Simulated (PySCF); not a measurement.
# C9H13NSe: NMR shieldings, part 2 of 2

PySCF 2.14.0. Atoms count from 0.

## 4. NMR shieldings: B3LYP/pcSseg-1 Se:us-x2c-TZVPall-2c (B3LYP), spin–orbit

Job settings and geometry (Å):

```
{"job": {"kind": "hnmr", "xc": "B3LYP", "basis": {"default": "pcSseg-1", "Se": "us-x2c-TZVPall-2c"}, "rel": "so"}, "charge": 0, "multiplicity": 1}
C      4.567915     0.031734     0.029588
Se     3.552636    -1.606659    -0.292004
C      1.754470    -0.925961    -0.289563
C      0.718941    -1.834318    -0.104360
C     -0.592500    -1.414808    -0.094320
C     -0.921197    -0.060505    -0.261995
N     -2.227249     0.358816    -0.244118
C     -2.574052     1.714423    -0.585077
C     -3.262229    -0.494954     0.283648
C      0.135636     0.838016    -0.460862
C      1.448059     0.411135    -0.481732
H      4.120777     0.569367     0.862154
H      4.584717     0.644574    -0.868971
H      5.579351    -0.275101     0.283441
H      0.951296    -2.882409     0.030345
H     -1.367530    -2.152829     0.035784
H     -2.309589     2.425264     0.208111
H     -3.646492     1.777194    -0.758290
H     -2.069434     2.014894    -1.505031
H     -3.574768    -1.250723    -0.446073
H     -2.921472    -1.003927     1.188397
H     -4.130246     0.106985     0.544508
H     -0.058341     1.890680    -0.590116
H      2.229564     1.138875    -0.642442
```

With the program's defaults for keys left out, this is: B3LYP/pcSseg-1 Se:us-x2c-TZVPall-2c GIAO NMR shielding, X2C with spin-orbit coupling, screened-nuclear two-electron part, Gaussian nuclei, gas phase.

Output:

```text
spin-free SCF
coarse grid: 91208 points
cycle   1  E = -2835.5124796844  dE =  1.537e+00  |g| = 5.215e-01  |ddm| = 4.830e+00
cycle   2  E = -2835.4961016018  dE =  1.638e-02  |g| = 5.743e-01  |ddm| = 1.248e+00
cycle   3  E = -2835.5754340601  dE = -7.933e-02  |g| = 1.173e-01  |ddm| = 6.525e-01
cycle   4  E = -2835.5781604420  dE = -2.726e-03  |g| = 6.179e-02  |ddm| = 1.649e-01
cycle   5  E = -2835.5790564344  dE = -8.960e-04  |g| = 1.704e-02  |ddm| = 7.656e-02
cycle   6  E = -2835.5791394698  dE = -8.304e-05  |g| = 6.843e-03  |ddm| = 2.759e-02
cycle   7  E = -2835.5791472313  dE = -7.761e-06  |g| = 1.022e-03  |ddm| = 5.776e-03
final grid: 194776 points
cycle   8  E = -2835.5790429912  dE =  3.030e-07  |g| = 1.648e-03  |ddm| = 4.828e-03
cycle   9  E = -2835.5790413211  dE =  1.670e-06  |g| = 3.002e-03  |ddm| = 4.159e-03
cycle  10  E = -2835.5790436599  dE = -2.339e-06  |g| = 2.698e-04  |ddm| = 2.894e-03
cycle  11  E = -2835.5790436795  dE = -1.960e-08  |g| = 4.973e-05  |ddm| = 3.210e-04
cycle  12  E = -2835.5790436799  dE = -4.088e-10  |g| = 1.957e-05  |ddm| = 6.044e-05
converged SCF energy = -2835.5790436799
two-component SCF
cycle   1  E = -2835.5246376256  dE = -2.836e+03  |FDS-SDF| = 8.056e+00
cycle   2  E = -2835.6416058401  dE = -1.170e-01  |FDS-SDF| = 6.892e-02
cycle   3  E = -2835.6416845199  dE = -7.868e-05  |FDS-SDF| = 2.400e-03
cycle   4  E = -2835.6416901523  dE = -5.632e-06  |FDS-SDF| = 1.195e-03
cycle   5  E = -2835.6416908007  dE = -6.484e-07  |FDS-SDF| = 6.736e-04
cycle   6  E = -2835.6416910388  dE = -2.382e-07  |FDS-SDF| = 1.643e-04
cycle   7  E = -2835.6416910490  dE = -1.014e-08  |FDS-SDF| = 1.016e-04
cycle   8  E = -2835.6416910521  dE = -3.140e-09  |FDS-SDF| = 2.649e-05
converged, E = -2835.6416910521

Field gradients (au) and densities at the nuclei (bohr^-3)
atom        Vxx        Vyy        Vzz        centre      nuclear mean
  0 C     -0.1164    -0.1374     0.2538        114.422        114.422
  1 Se     1.5724     5.0176    -6.5900      35307.393      35283.547
  2 C      0.1188     0.1445    -0.2633        114.545        114.545
  3 C     -0.1201    -0.1740     0.2941        114.571        114.571
  4 C     -0.0652    -0.1403     0.2055        114.541        114.541
  5 C      0.0462     0.2469    -0.2932        114.482        114.482
  6 N      0.6453     0.7062    -1.3515        185.337        185.337
  7 C     -0.1149    -0.1523     0.2672        114.356        114.356
  8 C     -0.1202    -0.1511     0.2713        114.358        114.358
  9 C     -0.0638    -0.1358     0.1996        114.540        114.540
 10 C     -0.1212    -0.1679     0.2891        114.566        114.566
 11 H     -0.1548    -0.1562     0.3109          0.387          0.387
 12 H     -0.1544    -0.1562     0.3106          0.390          0.390
 13 H     -0.1537    -0.1601     0.3138          0.387          0.387
 14 H     -0.1479    -0.1725     0.3204          0.396          0.396
 15 H     -0.1485    -0.1812     0.3297          0.397          0.397
 16 H     -0.1390    -0.1514     0.2904          0.393          0.393
 17 H     -0.1415    -0.1644     0.3059          0.395          0.395
 18 H     -0.1418    -0.1565     0.2984          0.393          0.393
 19 H     -0.1406    -0.1523     0.2929          0.394          0.394
 20 H     -0.1400    -0.1557     0.2957          0.393          0.393
 21 H     -0.1410    -0.1650     0.3060          0.395          0.395
 22 H     -0.1480    -0.1818     0.3297          0.397          0.397
 23 H     -0.1504    -0.1749     0.3253          0.398          0.398
without picture change
  1 Se                          -6.8014                     53185.009

Core orbital energies (eV)
atom   shell        mean    spread
  1 Se 1s       -12540.644   0.000
  1 Se 2s        -1623.611   0.000
  1 Se 3s         -219.383   0.000
  1 Se 4s          -19.596   0.000
  1 Se 2p1/2     -1455.487   0.000
  1 Se 2p3/2     -1413.976   0.063
  1 Se 3p1/2      -161.599   0.000
  1 Se 3p3/2      -155.654   0.204
  1 Se 3d3/2       -55.966   0.242
  1 Se 3d5/2       -55.092   0.311

Shielding tensors (ppm)
atom      isotropic    diamagn.    paramagn.     s11        s22        s33       span
  0 C       173.49      247.40      -73.91     149.82     180.68     189.98      40.16
  1 Se     1769.92     2878.88    -1108.96    1381.08    1666.41    2262.29     881.21
  2 C        53.90      254.45     -200.55     -38.70      49.99     150.40     189.10
  3 C        47.26      253.06     -205.79     -61.73      46.76     156.76     218.49
  4 C        66.47      257.42     -190.95     -25.38      57.81     166.98     192.36
  5 C        30.51      257.94     -227.43     -42.11      -7.81     141.45     183.56
  6 N       202.30      334.52     -132.21     151.99     187.78     267.14     115.15
  7 C       140.38      244.05     -103.67     115.85     126.98     178.31      62.46
  8 C       139.52      243.37     -103.85     112.35     126.74     179.48      67.12
  9 C        66.26      258.60     -192.34     -27.11      59.08     166.83     193.95
 10 C        50.02      254.01     -203.98     -60.98      44.49     166.57     227.55
 11 H        29.48       31.74       -2.26      24.75      27.15      36.56      11.81
 12 H        29.01       29.69       -0.68      23.99      26.21      36.85      12.85
 13 H        29.61       25.28        4.33      23.75      26.76      38.32      14.58
 14 H        24.51       32.16       -7.66      19.52      23.45      30.54      11.02
 15 H        25.43       34.39       -8.96      20.58      24.90      30.82      10.24
 16 H        28.55       30.50       -1.94      24.85      25.58      35.22      10.37
 17 H        28.96       29.05       -0.09      23.86      28.25      34.77      10.91
 18 H        28.82       30.30       -1.48      24.71      27.06      34.67       9.96
 19 H        28.34       28.59       -0.25      24.50      25.26      35.25      10.76
 20 H        28.93       30.60       -1.67      25.06      27.21      34.50       9.44
 21 H        28.97       29.11       -0.14      23.82      28.31      34.79      10.96
 22 H        25.39       36.15      -10.76      20.46      24.49      31.21      10.75
 23 H        24.85       35.50      -10.65      19.47      23.14      31.94      12.47
```

Wall time 8.1 min (1 thread of Arm Neoverse V2, shared host); peak memory 2.3 GiB.

In short:

| quantity | value |
| --- | --- |
| energy from spin-orbit coupling | -0.0626 Eh |

## 5. NMR shieldings: BHandHLYP/pcSseg-1 Se:us-x2c-TZVPall-2c (BHandHLYP), spin–orbit

Settings changed since step 4:

```diff
@@ -1,2 +1,2 @@
-{"job": {"kind": "hnmr", "xc": "B3LYP", "basis": {"default": "pcSseg-1", "Se": "us-x2c-TZVPall-2c"}, "rel": "so"}, "charge": 0, "multiplicity": 1}
+{"job": {"kind": "hnmr", "xc": "BHandHLYP", "basis": {"default": "pcSseg-1", "Se": "us-x2c-TZVPall-2c"}, "rel": "so"}, "charge": 0, "multiplicity": 1}
 C      4.567915     0.031734     0.029588
```

Method: BHandHLYP/pcSseg-1 Se:us-x2c-TZVPall-2c GIAO NMR shielding, X2C with spin-orbit coupling, screened-nuclear two-electron part, Gaussian nuclei, gas phase.

Output:

```text
spin-free SCF
coarse grid: 91208 points
cycle   1  E = -2835.1861033518  dE =  2.063e+00  |g| = 3.789e-01  |ddm| = 4.728e+00
cycle   2  E = -2835.2207975666  dE = -3.469e-02  |g| = 2.041e-01  |ddm| = 8.286e-01
cycle   3  E = -2835.2290531756  dE = -8.256e-03  |g| = 9.384e-02  |ddm| = 2.702e-01
cycle   4  E = -2835.2309774233  dE = -1.924e-03  |g| = 3.738e-02  |ddm| = 1.207e-01
cycle   5  E = -2835.2313067873  dE = -3.294e-04  |g| = 8.430e-03  |ddm| = 4.114e-02
cycle   6  E = -2835.2313242569  dE = -1.747e-05  |g| = 2.189e-03  |ddm| = 1.050e-02
cycle   7  E = -2835.2313255602  dE = -1.303e-06  |g| = 9.886e-04  |ddm| = 3.203e-03
final grid: 194776 points
cycle   8  E = -2835.2312549362  dE = -3.046e-08  |g| = 1.044e-03  |ddm| = 2.688e-03
cycle   9  E = -2835.2312548030  dE =  1.332e-07  |g| = 1.286e-03  |ddm| = 1.848e-03
cycle  10  E = -2835.2312551758  dE = -3.728e-07  |g| = 1.111e-04  |ddm| = 1.051e-03
cycle  11  E = -2835.2312551783  dE = -2.523e-09  |g| = 2.636e-05  |ddm| = 1.189e-04
converged SCF energy = -2835.2312551783
two-component SCF
cycle   1  E = -2835.1769812826  dE = -2.835e+03  |FDS-SDF| = 8.045e+00
cycle   2  E = -2835.2933138538  dE = -1.163e-01  |FDS-SDF| = 1.668e-01
cycle   3  E = -2835.2935882118  dE = -2.744e-04  |FDS-SDF| = 7.235e-03
cycle   4  E = -2835.2936167616  dE = -2.855e-05  |FDS-SDF| = 2.553e-03
cycle   5  E = -2835.2936263706  dE = -9.609e-06  |FDS-SDF| = 1.197e-03
cycle   6  E = -2835.2936280546  dE = -1.684e-06  |FDS-SDF| = 5.266e-04
cycle   7  E = -2835.2936283977  dE = -3.431e-07  |FDS-SDF| = 1.209e-04
cycle   8  E = -2835.2936284188  dE = -2.108e-08  |FDS-SDF| = 6.876e-05
converged, E = -2835.2936284188

Field gradients (au) and densities at the nuclei (bohr^-3)
atom        Vxx        Vyy        Vzz        centre      nuclear mean
  0 C     -0.1230    -0.1426     0.2656        114.513        114.513
  1 Se     1.5034     5.2123    -6.7156      35286.998      35263.216
  2 C      0.1218     0.1537    -0.2755        114.626        114.626
  3 C     -0.1380    -0.1962     0.3341        114.669        114.669
  4 C     -0.0759    -0.1517     0.2276        114.635        114.635
  5 C      0.0137     0.3063    -0.3200        114.583        114.583
  6 N      0.6794     0.7194    -1.3988        185.441        185.441
  7 C     -0.1136    -0.1514     0.2650        114.454        114.453
  8 C     -0.1192    -0.1499     0.2691        114.455        114.455
  9 C     -0.0742    -0.1467     0.2209        114.633        114.633
 10 C     -0.1386    -0.1904     0.3291        114.664        114.664
 11 H     -0.1539    -0.1556     0.3095          0.387          0.387
 12 H     -0.1537    -0.1555     0.3092          0.389          0.389
 13 H     -0.1525    -0.1600     0.3125          0.386          0.386
 14 H     -0.1467    -0.1723     0.3190          0.394          0.394
 15 H     -0.1471    -0.1817     0.3288          0.395          0.395
 16 H     -0.1382    -0.1513     0.2894          0.393          0.393
 17 H     -0.1404    -0.1645     0.3049          0.395          0.395
 18 H     -0.1408    -0.1564     0.2972          0.394          0.394
 19 H     -0.1398    -0.1521     0.2919          0.394          0.394
 20 H     -0.1390    -0.1556     0.2945          0.393          0.393
 21 H     -0.1400    -0.1651     0.3051          0.395          0.395
 22 H     -0.1466    -0.1823     0.3290          0.396          0.396
 23 H     -0.1495    -0.1748     0.3243          0.396          0.396
without picture change
  1 Se                          -6.9325                     53146.714

Core orbital energies (eV)
atom   shell        mean    spread
  1 Se 1s       -12615.281   0.000
  1 Se 2s        -1650.742   0.000
  1 Se 3s         -230.911   0.000
  1 Se 4s          -22.014   0.000
  1 Se 2p1/2     -1477.857   0.000
  1 Se 2p3/2     -1436.000   0.049
  1 Se 3p1/2      -170.959   0.000
  1 Se 3p3/2      -164.876   0.175
  1 Se 3d3/2       -61.408   0.243
  1 Se 3d5/2       -60.504   0.312

Shielding tensors (ppm)
atom      isotropic    diamagn.    paramagn.     s11        s22        s33       span
  0 C       179.32      246.89      -67.57     156.32     184.71     196.92      40.61
  1 Se     1882.80     2879.49     -996.69    1482.79    1774.37    2391.24     908.45
  2 C        60.13      254.45     -194.32     -40.12      58.10     162.41     202.53
  3 C        48.37      253.58     -205.20     -65.94      47.64     163.42     229.36
  4 C        69.39      257.60     -188.21     -25.95      60.42     173.70     199.66
  5 C        31.48      257.20     -225.73     -48.68      -5.85     148.96     197.63
  6 N       215.48      335.85     -120.37     163.77     199.72     282.95     119.18
  7 C       146.29      243.27      -96.98     122.23     134.56     182.08      59.86
  8 C       145.45      242.54      -97.09     118.88     134.26     183.22      64.34
  9 C        69.50      258.49     -188.99     -27.01      61.84     173.69     200.70
 10 C        51.24      254.29     -203.05     -64.73      45.87     172.57     237.30
 11 H        29.56       31.15       -1.59      24.51      27.30      36.87      12.36
 12 H        29.11       29.44       -0.34      23.85      26.29      37.19      13.34
 13 H        29.66       25.58        4.08      23.52      26.62      38.85      15.33
 14 H        24.39       32.12       -7.73      19.11      23.54      30.53      11.41
 15 H        25.36       34.27       -8.90      20.11      25.12      30.86      10.75
 16 H        28.71       30.33       -1.62      24.84      25.72      35.57      10.73
 17 H        29.04       29.32       -0.28      23.65      28.27      35.20      11.55
 18 H        28.92       30.08       -1.16      24.57      27.21      34.98      10.41
 19 H        28.48       28.70       -0.21      24.48      25.37      35.60      11.12
 20 H        29.04       30.28       -1.24      24.92      27.40      34.81       9.89
 21 H        29.07       29.30       -0.23      23.64      28.35      35.21      11.56
 22 H        25.34       35.84      -10.50      20.00      24.74      31.27      11.27
 23 H        24.73       35.21      -10.48      19.04      23.24      31.92      12.88
```

Run time: 9.4 min. Hardware: 1 thread of Arm Neoverse V2, shared host; peak memory 2.3 GiB.

In short:

| quantity | value |
| --- | --- |
| energy from spin-orbit coupling | -0.0624 Eh |

## 6. Shieldings side by side

| run | Se1 | N6 | C5 | C10 | C3 | C2 | C4 | time |
| --- | --- | --- | --- | --- | --- | --- | --- | --- |
| step 2, PBE/pcSseg-1 Se:us-x2c-TZVPall-2c (PBE), spin–orbit | 1754.6 | 197.3 | 36.9 | 54.9 | 52.2 | 56.8 | 70.0 | 3.5 min |
| step 3, KT2/pcSseg-1 Se:us-x2c-TZVPall-2c (KT2), spin–orbit | 1815.3 | 202.7 | 46.2 | 65.4 | 62.5 | 67.9 | 80.0 | 2.5 min |
| step 4, B3LYP/pcSseg-1 Se:us-x2c-TZVPall-2c (B3LYP), spin–orbit | 1769.9 | 202.3 | 30.5 | 50.0 | 47.3 | 53.9 | 66.5 | 8.1 min |
| step 5, BHandHLYP/pcSseg-1 Se:us-x2c-TZVPall-2c (BHandHLYP), spin–orbit | 1882.8 | 215.5 | 31.5 | 51.2 | 48.4 | 60.1 | 69.4 | 9.4 min |

## 7. Results

The summary covers parts 1 to 2.

```
                                                                                                 quantity                                                                                                          value
            energy from spin-orbit coupling (step 2, PBE/pcSseg-1 Se:us-x2c-TZVPall-2c (PBE), spin–orbit)                                                                                                     -0.0627 Eh
                                 shieldings (step 2, PBE/pcSseg-1 Se:us-x2c-TZVPall-2c (PBE), spin–orbit)  C0 174.0, Se1 1754.6, C2 56.8, C3 52.2, C4 70.0, C5 36.9, N6 197.3, C7 141.0, C8 140.1, C9 69.5, C10 54.9 ppm
                                                                    surface potential, least and greatest                                                                                             -1.09 V and 1.02 V
            energy from spin-orbit coupling (step 3, KT2/pcSseg-1 Se:us-x2c-TZVPall-2c (KT2), spin–orbit)                                                                                                     -0.0627 Eh
                                 shieldings (step 3, KT2/pcSseg-1 Se:us-x2c-TZVPall-2c (KT2), spin–orbit)  C0 177.2, Se1 1815.3, C2 67.9, C3 62.5, C4 80.0, C5 46.2, N6 202.7, C7 144.5, C8 143.6, C9 79.5, C10 65.4 ppm
        energy from spin-orbit coupling (step 4, B3LYP/pcSseg-1 Se:us-x2c-TZVPall-2c (B3LYP), spin–orbit)                                                                                                     -0.0626 Eh
                             shieldings (step 4, B3LYP/pcSseg-1 Se:us-x2c-TZVPall-2c (B3LYP), spin–orbit)  C0 173.5, Se1 1769.9, C2 53.9, C3 47.3, C4 66.5, C5 30.5, N6 202.3, C7 140.4, C8 139.5, C9 66.3, C10 50.0 ppm
energy from spin-orbit coupling (step 5, BHandHLYP/pcSseg-1 Se:us-x2c-TZVPall-2c (BHandHLYP), spin–orbit)                                                                                                     -0.0624 Eh
                     shieldings (step 5, BHandHLYP/pcSseg-1 Se:us-x2c-TZVPall-2c (BHandHLYP), spin–orbit)  C0 179.3, Se1 1882.8, C2 60.1, C3 48.4, C4 69.4, C5 31.5, N6 215.5, C7 146.3, C8 145.4, C9 69.5, C10 51.2 ppm
```

What this shows: In step 2, Se1 has the widest tensor, 839 ppm. At PBE/us-x2c-TZVPall-2c+pcSseg-1, counted by nearest atom on the grid, the HOMO lies on Se1 32 %; N6 20 %, the LUMO on 4 C atoms about 18 % each. Se1 moves most between the runs, by 128 ppm; the labels say what changes from run to run.
